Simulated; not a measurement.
# LiTmF4: the cost of one run

Computed with an electronic-structure code (DFT PBE, scalar-relativistic, plane waves, PAW; 4f electrons in the core of a trivalent norm-conserving potential, unless a step's input says otherwise).

1 further run of the same task is left out (it didn't finish). Runs told in other sessions of the task aren't counted.

## 1. The system as given

It takes space group P6/mmm (No. 191, hexagonal). The conventional cell has a = 4.956 Å, b = 4.956 Å, c = 7.721 Å, α = 90.00°, β = 90.00°, γ = 120.00°. Li (site symmetry 6/mmm) is surrounded by 2 Tm at 3.86 Å and 12 F at 4.22 Å. Tm (site symmetry 6/mmm) has 12 F at 2.96 Å in its first shell of neighbours. F (site symmetry 3m) is surrounded by 1 F at 1.51 Å.

As a file:

```cif
data_structure
_symmetry_space_group_name_H-M 'P 1'
_symmetry_Int_Tables_number 1
_cell_length_a 4.9563
_cell_length_b 4.9563
_cell_length_c 7.7211
_cell_angle_alpha 90.000
_cell_angle_beta 90.000
_cell_angle_gamma 120.000
_cell_volume 164.26
loop_
_atom_site_label
_atom_site_type_symbol
_atom_site_fract_x
_atom_site_fract_y
_atom_site_fract_z
_atom_site_occupancy
Li1 Li 0.00000 0.00000 0.00000 1
Tm1 Tm 0.00000 0.00000 0.50000 1
F1 F 0.33333 0.66667 0.59805 1
F2 F 0.66667 0.33333 0.59805 1
F3 F 0.66667 0.33333 0.40195 1
F4 F 0.33333 0.66667 0.40195 1
```

The cell is invented: random cell by space group and Wyckoff sites (P6/mmm, No. 191). The dimensions are guesses.

## 2. The guess as it stands, on a coarse mesh

Contents of input.yaml:

```yaml
crystal:
  lattice:
    - [4.95631077, 0.0, 0.0]
    - [-2.47815539, 4.29229104, 0.0]
    - [0.0, 0.0, 7.72107067]
  atoms:
    - { symbol: Li, position: [0.0, 0.0, 0.0] }
    - { symbol: Tm, position: [0.0, 0.0, 0.5] }
    - { symbol: F, position: [0.33333333, 0.66666667, 0.5980532] }
    - { symbol: F, position: [0.66666667, 0.33333333, 0.5980532] }
    - { symbol: F, position: [0.66666667, 0.33333333, 0.4019468] }
    - { symbol: F, position: [0.33333333, 0.66666667, 0.4019468] }
basis:
  ecutwfc: 690
kpoints:
  mp_grid: { grid: [6, 6, 2] }
hamiltonian:
  xc: pbe
  pseudopotentials:
    kind: paw
    paw: { Tm: "pseudopotentials/pbe/nc/lanthanide_3plus/Tm.nc.paw" }
scf:
  occupations: { method: gaussian, width: 0.1 }
  lower_state_search: "off"
output:
  forces: true
  stress: true
  eigenvalues: true
```

The run is started by

```sh
$ dft run input.yaml --threads 1 --pin off --max-ram 2560MiB --backend cpu --events-out ev --progress --plain --runs-dir out
```

What time and memory should one allow on 1 thread of Intel Xeon at 2.70GHz, shared host?

About 20 s, with a peak of 0.51 GiB.
